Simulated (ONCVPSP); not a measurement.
**Cl: generating and testing an ONCV potential**

Task: generate the file, and judge it by its errors in other configurations, its logarithmic derivatives, its ghosts and its cutoff.

The numbers are computed with ONCVPSP 4.0.1 (PBE, scalar-relativistic, spin-unpolarised reference atom).

## 1. Starting point

The settings as typed:

| Property | Result |
| --- | --- |
| element | chlorine (Cl, Z = 17) |
| type | optimised norm-conserving Vanderbilt (ONCV) |
| frozen core | [Ne] |
| valence charge | 7 |
| reference configuration | 3s2 3p4 (charge +1) |
| partial waves | 3s: rc 1.25 bohr, ncon 4, nbas 8, qcut 5.5 1/bohr, 1 projector; 3p: rc 1.05 bohr, ncon 5, nbas 10, qcut 7.6 1/bohr, 2 projectors, debl 3.6 Ha; d scattering state at 0.13 Ha: rc 1.00 bohr, ncon 3, nbas 6, qcut 9 1/bohr, 2 projectors, debl 1.8 Ha |
| local potential | polynomial inside 0.95 bohr (lpopt 4, dvloc0 0 Ha) |
| core correction | Teter function, fcfact 3, rcfact 1.1 |

An earlier all-electron run gives the scale for the radii.

All-electron outer shells of the reference configuration (PBE, scalar-relativistic, ld1.x):

| shell | level (eV) | outermost node (bohr) | outermost maximum (bohr) |
| --- | --- | --- | --- |
| 2s | -265.52 | 0.12 | 0.36 |
| 2p | -204.49 | – | 0.30 |
| 3s | -32.09 | 0.55 | 1.27 |
| 3p | -19.43 | 0.53 | 1.39 |

## 2. Generating the potential

Contents of Cl.dat:

```
# ATOM AND REFERENCE CONFIGURATION
# atsym  z   nc   nv     iexc    psfile
  Cl 17.00    3    2        4      upf
#
#   n    l    f
    1    0    2.00
    2    0    2.00
    2    1    6.00
    3    0    2.00
    3    1    4.00
#
# PSEUDOPOTENTIAL AND OPTIMIZATION
# lmax
    2
#
#   l,   rc,      ep,       ncon, nbas, qcut
    0    1.25    0.00    4    8    5.50
    1    1.05    0.00    5   10    7.60
    2    1.00    0.13    3    6    9.00
#
# LOCAL POTENTIAL
# lloc, lpopt,  rc(5),   dvloc0
    4    4    0.95    0.00
#
# VANDERBILT-KLEINMAN-BYLANDER PROJECTORs
# l, nproj, debl
    0    1    3.80
    1    2    3.60
    2    2    1.80
#
# MODEL CORE CHARGE
# icmod, fcfact, rcfact
    3    3.00    1.10
#
# LOG DERIVATIVE ANALYSIS
# epsh1, epsh2, depsh
   -3.00    5.00    0.02
#
# OUTPUT GRID
# rlmax, drl
    6.00    0.01
#
# TEST CONFIGURATIONS
# ncnf
    4
# nvcnf
#   n    l    f
    2
    3    0    2.00
    3    1    5.00
#
    2
    3    0    2.00
    3    1    3.00
#
    2
    3    0    2.00
    3    1    2.00
#
    2
    3    0    2.00
    3    1    1.00
#
```

On the command line:

```sh
$ oncvpsp.x < Cl.dat > Cl.out
```

The output, Cl.out (without the consistency checks and plot data):

```text
ONCVPSP  (Optimized Norm-Conservinng Vanderbilt PSeudopotential)
scalar-relativistic version 4.0.1

#   n    l    f        energy (Ha)
    1    0    2.00    -1.0158997E+02
    2    0    2.00    -9.7578239E+00
    2    1    6.00    -7.5147462E+00
    3    0    2.00    -1.1794390E+00
    3    1    4.00    -7.1388463E-01

Reference configufation results
  iterations    20
  all-electron total energy (Ha)   -4.60923400D+02

Begin loop to  construct optimized pseudo wave functions
and semi-local pseudopoentials for all angular momenta

Calculating optimized projector #   1

 for l=   0

    Fraction of norm inside rc  0.362846
    Optimizing pswf for qcut=   5.51 a_B^-1,  ecut=  15.20 Ha
    Residual kinetic energy error=  1.36D-03 Ha

    Energy error per electron        Cutoff
         Ha          eV             Ha
         0.01000     0.27211       11.33
         0.00100     0.02721       16.27
         0.00010     0.00272       55.12
         0.00001     0.00027      102.67

   Wellstate for l =  1  n =  5
     eigenvalue =   2.8861
     asymptotic potential =   3.3861
     half-point radius =  2.7435

Calculating optimized projector #   1

 for l=   1

    Fraction of norm inside rc  0.152061
    Optimizing pswf for qcut=   7.59 a_B^-1,  ecut=  28.82 Ha
    Residual kinetic energy error=  6.73D-03 Ha

    Energy error per electron        Cutoff
         Ha          eV             Ha
         0.01000     0.27211       19.79
         0.00100     0.02721      244.52
         0.00010     0.00272      303.68
         0.00001     0.00027      332.10

Calculating optimized projector #   2

 for l=   1

    Fraction of norm inside rc  0.063636
    Optimizing pswf for qcut=   7.59 a_B^-1,  ecut=  28.82 Ha
    Residual kinetic energy error=  4.83D-02 Ha

    Energy error per electron        Cutoff
         Ha          eV             Ha
         0.01000     0.27211       51.95
         0.00100     0.02721      329.07
         0.00010     0.00272      385.20
         0.00001     0.00027      417.58

   Wellstate for l =  2  n =  3
     eigenvalue =   0.1300
     asymptotic potential =   0.6300
     half-point radius =  2.1091

   Wellstate for l =  2  n =  4
     eigenvalue =   1.9300
     asymptotic potential =   2.4300
     half-point radius =  2.3309

Calculating optimized projector #   1

 for l=   2

    Fraction of norm inside rc  0.137797
    Optimizing pswf for qcut=   9.01 a_B^-1,  ecut=  40.56 Ha
    Residual kinetic energy error=  1.14D-03 Ha

    Energy error per electron        Cutoff
         Ha          eV             Ha
         0.01000     0.27211       28.81
         0.00100     0.02721       41.59
         0.00010     0.00272      124.33
         0.00001     0.00027      205.14

Calculating optimized projector #   2

 for l=   2

    Fraction of norm inside rc  0.133948
    Optimizing pswf for qcut=   9.01 a_B^-1,  ecut=  40.56 Ha
    Residual kinetic energy error=  2.59D-03 Ha

    Energy error per electron        Cutoff
         Ha          eV             Ha
         0.01000     0.27211       33.57
         0.00100     0.02721       45.32
         0.00010     0.00272      112.62
         0.00001     0.00027      245.08

Construct Vanderbilt / Kleinmman-Bylander projectors

B matrix Hermiticity error, ll=   1
   1   2   -1.8615E-04

  Orthonormal projector coefficients -3.7230E+01  4.5473E+00

B matrix Hermiticity error, ll=   2
   1   2    7.9993E-05

  Orthonormal projector coefficients -1.0477E+01 -3.4995E+00

Model core correction analysis
  based on d2Exc/dn_idn_j

d2excae - all-electron derivatives

   -3.911428D-02   -3.400452D-02
   -3.400515D-02   -3.199175D-02

d2excps - pseudofunction derivatives with no core correction

   -4.127619D-02   -3.563699D-02
   -3.563819D-02   -3.325926D-02

rms 2nd derivative error    1.703836E-03

rmatch, rhocmatch    0.8346    2.8275

Teter function model core charge with specified parameters

d2excps - pseudofunction derivatives with core correction

   -4.078270D-02   -3.507560D-02
   -3.507717D-02   -3.261770D-02

rms 2nd derivative error    1.169603E-03

Pseudoatom total energy  -14.432889

Diagnostic tests using Vanderbilt-Kleinman-Bylander pseudopotentials
  1 or more projectors used as specified by nproj input data

   l    rcore       rmatch      e in        delta e   norm test  slope test

   0   1.2534953   1.2915542  -1.1794390  -0.0000091   1.0000004   1.0001748

   1   1.0538560   1.0858534  -0.7138846   0.0000174   1.0000836   1.0000678
run_diag: lschvkbbe ERROR   2   2   1  60  2.88611537E+00  2.54750383E+00
   1   1.0538560   1.0858534   2.8861154  -0.3386115   0.4011255   0.4954633

   2   1.0046099   1.0351120   0.1300000  -0.0003335   1.0001240   1.0001240
   2   1.0046099   1.0351120   1.9300000  -0.0002809   1.0001809   1.0001809

 Testing for bound ghosts
   n   l    E NL Schr. Eq   E Basis Diag.   E Cutoff

   1   0       -1.179448       -1.171418    118.72

       1                       -4.320780    447.67  WARNING - GHOST(-)
   2   1       -0.713867       -0.636318    447.67

   3   2       -0.147438        0.153161    180.21

 Testing for highly-localized positive-energy ghosts
       l    <radius>/rc     E Basis Diag.   E Cutoff

Test configuration 0

   n   l     f        eae           eps        diff
   1   0  2.0000 -101.58997250
   2   0  2.0000   -9.75782389
   2   1  6.0000   -7.51474620
   3   0  2.0000   -1.17943899   -1.17944809   -9.10D-06
   3   1  4.0000   -0.71388463   -0.71386726    1.74D-05

    Total energies and differences
      AE_ref= -4.60923400D+02  AE_tst= -4.60923400D+02  dif=  0.00D+00
      PS_ref= -1.44328892D+01  PS_tst= -1.44328892D+01  dif=  3.55D-15
      PSP excitation error= -3.55D-15

Test configuration 1

   n   l     f        eae           eps        diff
   1   0  2.0000 -101.10868280
   2   0  2.0000   -9.28644538
   2   1  6.0000   -7.04225176
   3   0  2.0000   -0.76041725   -0.76047485   -5.76D-05
   3   1  5.0000   -0.31586689   -0.31586210    4.79D-06

    Total energies and differences
      AE_ref= -4.60923400D+02  AE_tst= -4.61433302D+02  dif= -5.10D-01
      PS_ref= -1.44328892D+01  PS_tst= -1.49428381D+01  dif= -5.10D-01
      PSP excitation error=  4.60D-05

Test configuration 2

   n   l     f        eae           eps        diff
   1   0  2.0000 -102.16287788
   2   0  2.0000  -10.31132582
   2   1  6.0000   -8.07035097
   3   0  2.0000   -1.65066312   -1.65031894    3.44D-04
   3   1  3.0000   -1.16439521   -1.16402079    3.74D-04

    Total energies and differences
      AE_ref= -4.60923400D+02  AE_tst= -4.59988241D+02  dif=  9.35D-01
      PS_ref= -1.44328892D+01  PS_tst= -1.34978080D+01  dif=  9.35D-01
      PSP excitation error=  7.76D-05

Test configuration 3

   n   l     f        eae           eps        diff
   1   0  2.0000 -102.81896836
   2   0  2.0000  -10.93703232
   2   1  6.0000   -8.69929363
   3   0  2.0000   -2.16371979   -2.16233051    1.39D-03
   3   1  2.0000   -1.65791535   -1.65629496    1.62D-03

    Total energies and differences
      AE_ref= -4.60923400D+02  AE_tst= -4.58580469D+02  dif=  2.34D+00
      PS_ref= -1.44328892D+01  PS_tst= -1.20908282D+01  dif=  2.34D+00
      PSP excitation error=  8.69D-04

Test configuration 4

   n   l     f        eae           eps        diff
   1   0  2.0000 -103.55345251
   2   0  2.0000  -11.62888412
   2   1  6.0000   -9.39564964
   3   0  2.0000   -2.71129017   -2.70741963    3.87D-03
   3   1  1.0000   -2.18760453   -2.18282992    4.77D-03

    Total energies and differences
      AE_ref= -4.60923400D+02  AE_tst= -4.56660580D+02  dif=  4.26D+00
      PS_ref= -1.44328892D+01  PS_tst= -1.01737833D+01  dif=  4.26D+00
      PSP excitation error=  3.71D-03
```

Wall time 3.8 s (1 thread, shared host).

Partial waves on a coarse radial grid (AE all-electron, PS pseudo):

| r (bohr) | 3s AE | 3s PS |
| --- | --- | --- |
| 0.062 | 0.2238 | 0.0160 |
| 0.125 | -0.0198 | 0.0339 |
| 0.188 | -0.2734 | 0.0557 |
| 0.250 | -0.4164 | 0.0827 |
| 0.312 | -0.4474 | 0.1171 |
| 0.375 | -0.3914 | 0.1605 |
| 0.438 | -0.2774 | 0.2124 |
| 0.500 | -0.1342 | 0.2709 |
| 0.562 | 0.0209 | 0.3350 |
| 0.625 | 0.1773 | 0.4045 |
| 0.688 | 0.3239 | 0.4766 |
| 0.750 | 0.4535 | 0.5487 |
| 0.812 | 0.5663 | 0.6201 |
| 0.875 | 0.6629 | 0.6896 |
| 0.938 | 0.7416 | 0.7529 |
| 1.000 | 0.8024 | 0.8063 |
| 1.062 | 0.8476 | 0.8486 |
| 1.125 | 0.8792 | 0.8794 |
| 1.188 | 0.8979 | 0.8979 |
| 1.250 | 0.9054 | 0.9054 |
| 1.312 | 0.9036 | 0.9036 |
| 1.375 | 0.8937 | 0.8937 |
| 1.438 | 0.8773 | 0.8773 |
| 1.500 | 0.8559 | 0.8559 |
| 1.562 | 0.8303 | 0.8303 |
| 1.625 | 0.8011 | 0.8011 |

Densities times 4π (e/bohr³); a dash where the program caps the true core:

| r (bohr) | pseudo valence | true core | model core |
| --- | --- | --- | --- |
| 0.062 | 0.1821 | – | 8.361 |
| 0.188 | 0.4438 | – | 7.425 |
| 0.312 | 0.9263 | – | 5.863 |
| 0.438 | 1.508 | – | 4.061 |
| 0.562 | 2.035 | – | 2.472 |
| 0.688 | 2.5 | 10.08 | 1.282 |
| 0.812 | 2.736 | 3.446 | 0.5635 |
| 0.938 | 3.055 | 1.149 | 0.196 |
| 1.062 | 3.125 | 0.3898 | 0.0515 |
| 1.188 | 2.882 | 0.1303 | 0.008082 |
| 1.312 | 2.48 | 0.04438 | 0.0003565 |
| 1.438 | 2.028 | 0.01493 | 8.732e-05 |
| 1.562 | 1.611 | 0.005125 | 0.0001674 |

## 3. Transferability, from the output's test configurations

The tests as a table, with energies relative to 3s2 3p4.

| valence configuration | charge | ΔE all-electron (eV) | error AE − PS (meV) |
| --- | --- | --- | --- |
| 3s2 3p5 | 0 | -13.875 | +1.3 |
| 3s2 3p3 | +2 | 25.447 | +2.1 |
| 3s2 3p2 | +3 | 63.754 | +24 |
| 3s2 3p1 | +4 | 115.997 | +101 |

## 4. Does it scatter like the atom?

Taken from the files of the generation run. The phase is arctan(r·R′/R) of the radial function R, unwrapped, with energies in Ha. A pole is an energy at which the radial function vanishes at the test radius. The pseudo phase is shifted by a multiple of π to meet the all-electron one at the reference energy. Levels narrower than the energy grid can be missing from the poles. The last column is the largest difference on the grid between −0.5 and +0.5 Ha.

| channel | radius (bohr) | reference (Ha) | poles AE | poles PS | window around the reference with phases within 0.05 rad (Ha) | largest difference near zero (rad) |
| --- | --- | --- | --- | --- | --- | --- |
| s | 1.27 | -1.18 | 3.43 | 1.89 | below 1.2 | 0.019 |
| p | 1.07 | -0.71 | none | none | the whole range | 0.001 |
| d | 1.02 | 0.13 | none | none | the whole range | 0.000 |

Phases (rad) along the scan:

| E (Ha) | s AE | s PS | p AE | p PS |
| --- | --- | --- | --- | --- |
| -2.98 | 0.572 | 0.544 | 0.878 | 0.908 |
| -2.54 | 0.296 | 0.271 | 0.773 | 0.789 |
| -2.10 | -0.068 | -0.084 | 0.636 | 0.645 |
| -1.66 | -0.451 | -0.456 | 0.459 | 0.462 |
| -1.22 | -0.763 | -0.763 | 0.232 | 0.233 |
| -0.78 | -0.983 | -0.985 | -0.036 | -0.036 |
| -0.34 | -1.133 | -1.141 | -0.316 | -0.315 |
| 0.10 | -1.240 | -1.254 | -0.568 | -0.568 |
| 0.54 | -1.318 | -1.343 | -0.774 | -0.773 |
| 0.98 | -1.379 | -1.417 | -0.932 | -0.932 |
| 1.42 | -1.427 | -1.486 | -1.053 | -1.053 |
| 1.86 | -1.466 | -1.565 | -1.147 | -1.146 |
| 2.30 | -1.500 | -1.688 | -1.220 | -1.220 |
| 2.74 | -1.530 | -2.086 | -1.279 | -1.279 |
| 3.18 | -1.557 | -3.980 | -1.328 | -1.328 |
| 3.62 | -1.581 | -4.420 | -1.368 | -1.368 |
| 4.06 | -1.605 | -4.537 | -1.403 | -1.403 |
| 4.50 | -1.629 | -4.596 | -1.433 | -1.432 |
| 4.94 | -1.653 | -4.636 | -1.460 | -1.458 |

## 5. Plane-wave cutoff and ghosts

From the same output: the cutoffs (Ha) at which the residual kinetic energy of the hardest occupied pseudo-wave falls to 1 and 0.1 mHa per electron are 245 Ha and 304 Ha.

The program's own ghost test: GHOST(-) flagged for p at -117.6 eV; no localised positive-energy state flagged.

Cutoff (Ha) at which the first wave of each channel reaches a given error (Ha per electron):

| error | s | p | d |
| --- | --- | --- | --- |
| 1.0e-02 | 11.3 | 19.8 | 28.8 |
| 3.2e-03 | 13.6 | 70.7 | 35.0 |
| 1.0e-03 | 16.3 | 244.5 | 41.6 |
| 3.2e-04 | 28.4 | 283.0 | 75.5 |
| 1.0e-04 | 55.1 | 303.7 | 124.3 |
| 3.2e-05 | 91.9 | 318.8 | 153.0 |
| 1.0e-05 | 102.7 | 332.1 | 205.1 |

## 6. Results

| quantity | value |
| --- | --- |
| cutoffs for 1 and 0.1 mHa per electron, occupied waves | 245 Ha and 304 Ha |
| bound ghosts | p at -117.57 eV |
| GHOST(+) flags | none at low energy |
| largest test error (AE − PS) | +101 meV, for 3s2 3p1 |
| largest phase difference near zero energy, channels read | 0.019 rad |
| rms error of d²Exc/dn², without and with the model core | 1.70 and 1.17 mHa |

**Reading.** A bound ghost (p) makes it unfit for use: electrons can fall into a state that the atom doesn't have. By total energies transferability is fair for so large an energy: the largest error is 101 meV on 116.0 eV, for 3s2 3p1. That test lies far up in energy; among those under 40 eV, nearer to bonding, the largest error is 2.1 meV. The potential is very hard: the looser tolerance needs 245 Ha. At the looser tolerance the 3p wave is the slowest; 3s needs 16 Ha. Near zero energy the phases of the channels with partial waves agree within 0.019 rad. These are tests on the free atom; a crystal test is still owed.
